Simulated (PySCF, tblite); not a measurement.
# C7H12BFO2S, a complex of two parts: infrared bands, NMR shifts, interaction energy and electronic excitations, part 3 of 3

tblite 0.8.0 and PySCF 2.14.0. Atoms count from 0, parts from 1. The steps go on from the part before.

## 7. Counterpoise and decomposition: BHandHLYP/cc-pVDZ

What the job is given:

```
{"job": {"kind": "inter", "xc": "BHandHLYP", "basis": "cc-pVDZ"}, "charge": 0, "multiplicity": 1, "parts": [{"atoms": "0-14", "charge": 0, "multiplicity": 1}, {"atoms": "15-23", "charge": 0, "multiplicity": 1}]}
C     -1.330932    -1.061151    -0.367785
C     -0.232013     0.006063    -0.456199
C     -0.724356     1.312526     0.164039
F      0.243657     2.282632    -0.004802
B      1.133614    -0.483632     0.211464
O      2.136061     0.377941     0.560607
O      1.314433    -1.815567     0.435691
H     -0.984750    -1.980941    -0.839122
H     -2.241786    -0.729627    -0.869344
H     -1.566021    -1.276615     0.675741
H     -0.035168     0.210147    -1.517001
H     -0.889342     1.216442     1.243768
H     -1.632602     1.688706    -0.320737
H      1.948919     1.309516     0.402503
H      2.168685    -2.028912     0.820542
C     -2.053614     1.405906     4.932312
C     -0.713262     1.077448     5.269111
C     -0.207177     0.099772     4.472706
S     -1.343694    -0.442196     3.302792
C     -2.518349     0.667030     3.891071
H     -2.632696     2.158153     5.449025
H     -0.163606     1.555832     6.067584
H      0.777578    -0.336197     4.509977
H     -3.492807     0.712597     3.433326
```

Method: BHandHLYP/cc-pVDZ interaction energy, counterpoise and uncorrected, gas phase.

Log:

```text
part 1, own basis, geometry of the cluster
coarse grid: 12568 points
cycle   1  E = -394.0617616986  dE =  9.609e-01  |g| = 8.851e-01  |ddm| = 6.821e+00
cycle   2  E = -394.0641630328  dE = -2.401e-03  |g| = 9.135e-01  |ddm| = 2.262e+00
cycle   3  E = -394.2091083957  dE = -1.449e-01  |g| = 5.333e-02  |ddm| = 1.114e+00
cycle   4  E = -394.2096478037  dE = -5.394e-04  |g| = 2.580e-02  |ddm| = 1.179e-01
cycle   5  E = -394.2098161707  dE = -1.684e-04  |g| = 4.332e-03  |ddm| = 5.179e-02
cycle   6  E = -394.2098208399  dE = -4.669e-06  |g| = 8.979e-04  |ddm| = 8.131e-03
final grid: 121832 points
cycle   7  E = -394.2159358164  dE = -1.954e-05  |g| = 4.095e-03  |ddm| = 2.850e-02
cycle   8  E = -394.2159361485  dE = -3.321e-07  |g| = 4.134e-03  |ddm| = 1.173e-02
cycle   9  E = -394.2159394018  dE = -3.253e-06  |g| = 2.760e-04  |ddm| = 5.514e-03
cycle  10  E = -394.2159394145  dE = -1.263e-08  |g| = 1.398e-04  |ddm| = 6.144e-04
cycle  11  E = -394.2159394185  dE = -4.047e-09  |g| = 1.858e-05  |ddm| = 2.289e-04
cycle  12  E = -394.2159394186  dE = -7.594e-11  |g| = 7.432e-06  |ddm| = 3.593e-05
converged SCF energy = -394.2159394186

part 2, own basis, geometry of the cluster
coarse grid: 8448 points
cycle   1  E = -552.8830363713  dE =  1.103e+00  |g| = 2.435e-01  |ddm| = 5.720e+00
cycle   2  E = -552.8947573671  dE = -1.172e-02  |g| = 1.830e-01  |ddm| = 7.959e-01
cycle   3  E = -552.9028584464  dE = -8.101e-03  |g| = 6.271e-02  |ddm| = 3.686e-01
cycle   4  E = -552.9040067988  dE = -1.148e-03  |g| = 1.532e-02  |ddm| = 1.321e-01
cycle   5  E = -552.9040748537  dE = -6.805e-05  |g| = 3.086e-03  |ddm| = 3.424e-02
cycle   6  E = -552.9040777756  dE = -2.922e-06  |g| = 9.705e-04  |ddm| = 6.354e-03
final grid: 78072 points
cycle   7  E = -552.9145020517  dE = -5.590e-06  |g| = 2.487e-03  |ddm| = 2.021e-02
cycle   8  E = -552.9145021199  dE = -6.814e-08  |g| = 2.503e-03  |ddm| = 8.273e-03
cycle   9  E = -552.9145037928  dE = -1.673e-06  |g| = 1.463e-04  |ddm| = 4.155e-03
cycle  10  E = -552.9145037991  dE = -6.243e-09  |g| = 8.295e-05  |ddm| = 4.877e-04
cycle  11  E = -552.9145038014  dE = -2.293e-09  |g| = 3.256e-05  |ddm| = 2.088e-04
cycle  12  E = -552.9145038017  dE = -3.532e-10  |g| = 7.899e-06  |ddm| = 6.297e-05
converged SCF energy = -552.9145038017

part 1, own basis, relaxed alone
coarse grid: 12568 points
cycle   1  E = -394.0618983548  dE =  9.627e-01  |g| = 8.848e-01  |ddm| = 6.822e+00
cycle   2  E = -394.0644883750  dE = -2.590e-03  |g| = 9.125e-01  |ddm| = 2.258e+00
cycle   3  E = -394.2090840283  dE = -1.446e-01  |g| = 5.328e-02  |ddm| = 1.112e+00
cycle   4  E = -394.2096223262  dE = -5.383e-04  |g| = 2.576e-02  |ddm| = 1.177e-01
cycle   5  E = -394.2097901330  dE = -1.678e-04  |g| = 4.330e-03  |ddm| = 5.173e-02
cycle   6  E = -394.2097947981  dE = -4.665e-06  |g| = 8.902e-04  |ddm| = 8.121e-03
final grid: 121832 points
cycle   7  E = -394.2159904989  dE = -1.921e-05  |g| = 4.025e-03  |ddm| = 2.833e-02
cycle   8  E = -394.2159908640  dE = -3.651e-07  |g| = 4.036e-03  |ddm| = 1.158e-02
cycle   9  E = -394.2159939893  dE = -3.125e-06  |g| = 2.746e-04  |ddm| = 5.426e-03
cycle  10  E = -394.2159940015  dE = -1.223e-08  |g| = 1.401e-04  |ddm| = 6.070e-04
cycle  11  E = -394.2159940056  dE = -4.047e-09  |g| = 1.558e-05  |ddm| = 2.264e-04
cycle  12  E = -394.2159940057  dE = -6.253e-11  |g| = 6.028e-06  |ddm| = 3.356e-05
converged SCF energy = -394.2159940057

part 2, own basis, relaxed alone
coarse grid: 8448 points
cycle   1  E = -552.8831380785  dE =  1.106e+00  |g| = 2.439e-01  |ddm| = 5.721e+00
cycle   2  E = -552.8947884852  dE = -1.165e-02  |g| = 1.841e-01  |ddm| = 7.980e-01
cycle   3  E = -552.9030097321  dE = -8.221e-03  |g| = 6.259e-02  |ddm| = 3.705e-01
cycle   4  E = -552.9041550726  dE = -1.145e-03  |g| = 1.535e-02  |ddm| = 1.320e-01
cycle   5  E = -552.9042231682  dE = -6.810e-05  |g| = 3.120e-03  |ddm| = 3.416e-02
cycle   6  E = -552.9042261404  dE = -2.972e-06  |g| = 9.744e-04  |ddm| = 6.399e-03
final grid: 78072 points
cycle   7  E = -552.9144357043  dE = -6.201e-06  |g| = 2.502e-03  |ddm| = 2.108e-02
cycle   8  E = -552.9144357652  dE = -6.088e-08  |g| = 2.522e-03  |ddm| = 8.390e-03
cycle   9  E = -552.9144374662  dE = -1.701e-06  |g| = 1.506e-04  |ddm| = 4.199e-03
cycle  10  E = -552.9144374726  dE = -6.381e-09  |g| = 8.930e-05  |ddm| = 5.035e-04
cycle  11  E = -552.9144374752  dE = -2.607e-09  |g| = 3.218e-05  |ddm| = 2.149e-04
cycle  12  E = -552.9144374756  dE = -3.408e-10  |g| = 7.768e-06  |ddm| = 6.358e-05
converged SCF energy = -552.9144374756

cluster
final grid: 199896 points
cycle   1  E = -947.1291396845  dE = -2.790e-03  |g| = 1.399e-02  |ddm| = 4.233e-01
cycle   2  E = -947.1291907026  dE = -5.102e-05  |g| = 1.138e-02  |ddm| = 5.709e-02
cycle   3  E = -947.1292254462  dE = -3.474e-05  |g| = 3.537e-03  |ddm| = 2.218e-02
cycle   4  E = -947.1292289423  dE = -3.496e-06  |g| = 9.969e-04  |ddm| = 7.569e-03
cycle   5  E = -947.1292292636  dE = -3.212e-07  |g| = 2.070e-04  |ddm| = 2.374e-03
cycle   6  E = -947.1292292758  dE = -1.217e-08  |g| = 8.860e-05  |ddm| = 4.729e-04
cycle   7  E = -947.1292292782  dE = -2.480e-09  |g| = 2.448e-05  |ddm| = 2.216e-04
cycle   8  E = -947.1292292785  dE = -2.294e-10  |g| = 1.117e-05  |ddm| = 6.262e-05
converged SCF energy = -947.1292292785

part 1 in the basis of the cluster
final grid: 199896 points
cycle   1  E = -394.2162399140  dE = -2.971e-04  |g| = 1.900e-03  |ddm| = 1.863e-01
cycle   2  E = -394.2162421163  dE = -2.202e-06  |g| = 3.715e-04  |ddm| = 1.186e-02
cycle   3  E = -394.2162421429  dE = -2.661e-08  |g| = 3.546e-04  |ddm| = 1.378e-03
cycle   4  E = -394.2162421651  dE = -2.211e-08  |g| = 2.562e-05  |ddm| = 4.518e-04
cycle   5  E = -394.2162421652  dE = -1.471e-10  |g| = 1.182e-05  |ddm| = 6.244e-05
converged SCF energy = -394.2162421652

part 2 in the basis of the cluster
final grid: 199896 points
cycle   1  E = -552.9156033557  dE = -1.096e-03  |g| = 5.171e-03  |ddm| = 2.721e-01
cycle   2  E = -552.9156274461  dE = -2.409e-05  |g| = 1.227e-03  |ddm| = 2.804e-02
cycle   3  E = -552.9156283338  dE = -8.877e-07  |g| = 9.220e-04  |ddm| = 5.834e-03
cycle   4  E = -552.9156285892  dE = -2.554e-07  |g| = 2.466e-04  |ddm| = 2.217e-03
cycle   5  E = -552.9156286061  dE = -1.693e-08  |g| = 5.314e-05  |ddm| = 4.708e-04
cycle   6  E = -552.9156286072  dE = -1.083e-09  |g| = 1.113e-05  |ddm| = 1.409e-04
cycle   7  E = -552.9156286073  dE = -4.025e-11  |g| = 5.386e-06  |ddm| = 2.869e-05
converged SCF energy = -552.9156286073

Interaction energy (kcal/mol)
  counterpoise        1.658
  uncorrected         0.766
  dispersion part     0.000
  deformation        -0.007
  binding             1.650

Decomposition of the uncorrected value (kcal/mol)
  electrostatic      -2.650
  Pauli               5.223
  orbital            -1.807
  dispersion          0.000

Charge of each part in the cluster: -0.005 0.005
```

Run time: 71 s. Hardware: 1 thread of Arm Neoverse V2, shared host; peak memory 0.92 GiB.

Counterpoise interaction energy: 1.66 kcal/mol.

## 8. Nuclear shieldings: KT3/STO-3G

Settings changed since step 7:

```diff
@@ -1,2 +1,2 @@
-{"job": {"kind": "inter", "xc": "BHandHLYP", "basis": "cc-pVDZ"}, "charge": 0, "multiplicity": 1, "parts": [{"atoms": "0-14", "charge": 0, "multiplicity": 1}, {"atoms": "15-23", "charge": 0, "multiplicity": 1}]}
+{"job": {"kind": "nmr", "xc": "KT3", "basis": "STO-3G", "pop": false, "scf": {"aux": "def2-universal-jfit", "max_cycle": 95}}, "charge": 0, "multiplicity": 1, "parts": [{"atoms": "0-14", "charge": 0, "multiplicity": 1}, {"atoms": "15-23", "charge": 0, "multiplicity": 1}]}
 C     -1.330932    -1.061151    -0.367785
```

Level: GIAO KT3/STO-3G NMR shielding, non-relativistic, gas phase.

Log:

```text
final grid: 199896 points
cycle   1  E = -946.6900769263  dE =  1.511e+00  |g| = 7.442e-01  |ddm| = 6.387e+00
cycle   2  E = -946.5183433080  dE =  1.717e-01  |g| = 1.095e+00  |ddm| = 2.351e+00
cycle   3  E = -946.8801275774  dE = -3.618e-01  |g| = 1.243e-01  |ddm| = 1.418e+00
cycle   4  E = -946.8850767243  dE = -4.949e-03  |g| = 5.293e-02  |ddm| = 2.508e-01
cycle   5  E = -946.8858809856  dE = -8.043e-04  |g| = 2.294e-02  |ddm| = 1.040e-01
cycle   6  E = -946.8860508257  dE = -1.698e-04  |g| = 6.270e-03  |ddm| = 3.778e-02
cycle   7  E = -946.8860620507  dE = -1.122e-05  |g| = 2.444e-03  |ddm| = 1.130e-02
cycle   8  E = -946.8860641262  dE = -2.076e-06  |g| = 4.393e-04  |ddm| = 3.968e-03
cycle   9  E = -946.8860641795  dE = -5.331e-08  |g| = 1.908e-04  |ddm| = 7.463e-04
cycle  10  E = -946.8860641908  dE = -1.129e-08  |g| = 4.406e-05  |ddm| = 2.994e-04
cycle  11  E = -946.8860641910  dE = -2.544e-10  |g| = 3.314e-05  |ddm| = 9.795e-05
cycle  12  E = -946.8860641914  dE = -3.586e-10  |g| = 5.562e-06  |ddm| = 5.210e-05
converged SCF energy = -946.8860641914

GIAO shielding tensors (ppm)
atom      isotropic    diamagn.    paramagn.     s11        s22        s33       span
  0 C      210.687     246.523     -35.837    202.313    206.825    222.923     20.609
  1 C      209.501     247.581     -38.080    199.405    212.614    216.485     17.081
  2 C      166.640     252.133     -85.493    135.187    155.216    209.517     74.330
  3 F      441.104     457.809     -16.705    406.715    450.807    465.790     59.074
  4 B      105.067     206.245    -101.178     92.918    102.531    119.752     26.834
  5 O      266.546     380.266    -113.720    137.471    291.684    370.484    233.013
  6 O      282.644     379.004     -96.359    207.014    273.177    367.742    160.728
  7 H       31.601      32.096      -0.495     26.233     29.211     39.358     13.125
  8 H       32.474      32.594      -0.120     27.793     29.298     40.330     12.537
  9 H       32.106      33.960      -1.854     26.795     30.309     39.215     12.420
 10 H       32.292      34.225      -1.932     27.069     29.563     40.245     13.176
 11 H       31.201      37.418      -6.216     25.051     28.586     39.967     14.916
 12 H       30.843      33.489      -2.646     27.276     29.143     36.109      8.833
 13 H       28.633      32.734      -4.100     23.781     29.625     32.493      8.711
 14 H       29.574      30.961      -1.387     24.826     26.545     37.352     12.526
 15 C      134.147     260.015    -125.868     79.443    125.285    197.714    118.271
 16 C      134.177     259.801    -125.624     79.450    125.433    197.647    118.198
 17 C      123.669     258.710    -135.042     56.867    123.225    190.914    134.047
 18 S      559.043    1046.416    -487.374    493.440    514.668    669.021    175.582
 19 C      123.462     258.873    -135.411     56.439    123.133    190.814    134.374
 20 H       26.973      27.827      -0.854     23.348     26.207     31.364      8.016
 21 H       26.981      28.537      -1.556     23.354     26.236     31.351      7.997
 22 H       26.878      33.500      -6.621     23.906     27.412     29.316      5.411
 23 H       26.839      32.346      -5.506     23.912     26.994     29.612      5.700

== part 1 alone, relaxed ==
final grid: 121832 points
cycle   1  E = -394.5109149249  dE =  8.782e-01  |g| = 7.343e-01  |ddm| = 4.682e+00
cycle   2  E = -394.3338957536  dE =  1.770e-01  |g| = 1.096e+00  |ddm| = 2.334e+00
cycle   3  E = -394.6972963341  dE = -3.634e-01  |g| = 1.039e-01  |ddm| = 1.395e+00
cycle   4  E = -394.7012104200  dE = -3.914e-03  |g| = 2.456e-02  |ddm| = 1.882e-01
cycle   5  E = -394.7013690571  dE = -1.586e-04  |g| = 9.006e-03  |ddm| = 4.099e-02
cycle   6  E = -394.7013907413  dE = -2.168e-05  |g| = 3.928e-03  |ddm| = 1.572e-02
cycle   7  E = -394.7013956474  dE = -4.906e-06  |g| = 4.918e-04  |ddm| = 5.657e-03
cycle   8  E = -394.7013957189  dE = -7.158e-08  |g| = 1.604e-04  |ddm| = 7.616e-04
cycle   9  E = -394.7013957269  dE = -8.002e-09  |g| = 2.887e-05  |ddm| = 2.428e-04
cycle  10  E = -394.7013957272  dE = -2.796e-10  |g| = 6.283e-06  |ddm| = 4.794e-05
converged SCF energy = -394.7013957272

GIAO shielding tensors (ppm)
atom      isotropic    diamagn.    paramagn.     s11        s22        s33       span
  0 C      210.551     244.488     -33.937    201.184    206.524    223.946     22.762
  1 C      209.444     244.989     -35.545    199.611    212.854    215.867     16.256
  2 C      165.905     248.558     -82.653    133.002    155.271    209.441     76.439
  3 F      441.002     454.813     -13.812    406.139    450.678    466.187     60.048
  4 B      105.337     203.606     -98.269     93.739    104.086    118.185     24.446
  5 O      267.075     377.589    -110.514    139.277    292.196    369.753    230.476
  6 O      282.470     377.012     -94.542    206.586    273.931    366.895    160.309
  7 H       31.561      30.655       0.906     25.830     29.676     39.176     13.346
  8 H       32.440      30.762       1.677     27.104     29.907     40.307     13.203
  9 H       32.374      31.581       0.793     28.385     29.607     39.129     10.743
 10 H       32.205      32.284      -0.079     27.444     29.887     39.285     11.842
 11 H       30.852      32.004      -1.152     27.088     29.635     35.834      8.746
 12 H       30.600      30.543       0.057     25.866     29.700     36.234     10.368
 13 H       28.497      30.112      -1.616     23.188     29.779     32.524      9.336
 14 H       29.571      29.145       0.426     25.373     25.887     37.453     12.080

== part 2 alone, relaxed ==
final grid: 78072 points
cycle   1  E = -552.1744170437  dE =  6.333e-01  |g| = 1.632e-01  |ddm| = 4.339e+00
cycle   2  E = -552.1630480239  dE =  1.137e-02  |g| = 2.381e-01  |ddm| = 5.786e-01
cycle   3  E = -552.1822002238  dE = -1.915e-02  |g| = 6.778e-02  |ddm| = 4.505e-01
cycle   4  E = -552.1839265736  dE = -1.726e-03  |g| = 1.184e-02  |ddm| = 1.098e-01
cycle   5  E = -552.1839652094  dE = -3.864e-05  |g| = 5.073e-03  |ddm| = 2.572e-02
cycle   6  E = -552.1839758878  dE = -1.068e-05  |g| = 2.304e-04  |ddm| = 9.413e-03
cycle   7  E = -552.1839759129  dE = -2.511e-08  |g| = 2.966e-05  |ddm| = 4.723e-04
cycle   8  E = -552.1839759128  dE =  1.085e-10  |g| = 3.453e-05  |ddm| = 9.127e-05
cycle   9  E = -552.1839759132  dE = -4.197e-10  |g| = 6.288e-07  |ddm| = 5.005e-05
converged SCF energy = -552.1839759132

GIAO shielding tensors (ppm)
atom      isotropic    diamagn.    paramagn.     s11        s22        s33       span
  0 C      134.291     255.785    -121.494     79.732    125.493    197.649    117.916
  1 C      134.286     255.781    -121.494     79.720    125.496    197.643    117.923
  2 C      123.550     258.099    -134.549     57.182    122.892    190.576    133.394
  3 S      553.543    1043.858    -490.315    486.939    506.074    667.615    180.676
  4 C      123.567     258.094    -134.528     57.230    122.884    190.587    133.357
  5 H       26.979      31.404      -4.425     23.442     26.588     30.908      7.466
  6 H       26.980      31.405      -4.425     23.441     26.588     30.912      7.471
  7 H       26.824      31.111      -4.287     23.957     27.046     29.469      5.512
  8 H       26.827      31.114      -4.286     23.960     27.051     29.472      5.512
```

It took 21 s on 1 thread of Arm Neoverse V2, shared host; peak memory 0.59 GiB.

It converged, yet the result is unsound: the basis STO-3G is minimal.

## 9. Side by side

Energies in kcal/mol, with wall time:

| run | counterpoise | BSSE | electrostatic | Pauli | orbital | dispersion | time |
| --- | --- | --- | --- | --- | --- | --- | --- |
| PBE0-D3(BJ)/def2-SVP | -1.66 | 1.40 | -2.31 | 4.34 | -2.49 | -2.60 | 63 s |
| BHandHLYP/cc-pVDZ | 1.66 | 0.89 | -2.65 | 5.22 | -1.81 | – | 71 s |

## 10. Results

This closing draws on all 3 parts.

| quantity | value |
| --- | --- |
| binding energy (GFN1-xTB) | -2.73 kcal/mol |
| strongest single infrared mode (GFN1-xTB) | 620 cm⁻¹ |
| shieldings of C, H (PBE0/pcSseg-1) | C17 52.8, C15 53.4, C19 54.0, C16 54.0, C2 96.1, C1 162.5, C0 174.1, H20 24.2 ppm and more |
| largest proton shift on binding | H9, +0.91 ppm |
| interaction energy, counterpoise (PBE0-D3(BJ)/def2-SVP) | -1.66 kcal/mol |
| superposition error | 1.40 kcal/mol |
| binding energy (with deformation) | -1.67 kcal/mol |
| ΔG of binding, 298 K, 1 atm (xTB thermal terms) | +9.4 kcal/mol |
| lowest singlet (BHandHLYP/6-31G*) | 6.39 eV (194 nm), f = 0.109 |
| lowest triplet | 3.69 eV |
| range of the interaction energy over the runs of this table | -1.66 to 1.66 kcal/mol |
| runs | 7, of which 0 failed and 1 ended on unsound input |

At its xTB geometry the search ends with the contact H11···S18 (weak hydrogen bond, 2.68 Å); 4 starts can't prove it the lowest minimum. Further contacts there: H9···S18 (weak hydrogen bond, 2.77 Å). At GFN1-xTB the lowest mode is imaginary (11i cm⁻¹), so the geometry is not a minimum there. At PBE0/pcSseg-1: Shielding is most anisotropic at S18 (span 279 ppm, paramagnetic term -779 ppm). NICS(1)zz of -29 ppm above the planar ring from C15 marks a diatropic (aromatic) ring current. On binding (GIAO PBE0/pcSseg-1 NMR shielding, non-relativistic, gas phase), H9 moves most among the protons, 0.91 ppm downfield. With harmonic xTB thermal terms the free energy of binding in the gas phase is about +9.4 kcal/mol; soft modes make that rough, and the xTB geometry has an imaginary mode. The geometry is that of tight binding, not a minimum at this level, so the binding values are rough. A part with a negative deformation was relaxed at another level. The interaction energy runs from -1.66 (PBE0-D3(BJ)/def2-SVP) to 1.66 kcal/mol (BHandHLYP/cc-pVDZ). Some runs hold a dispersion term and some don't.
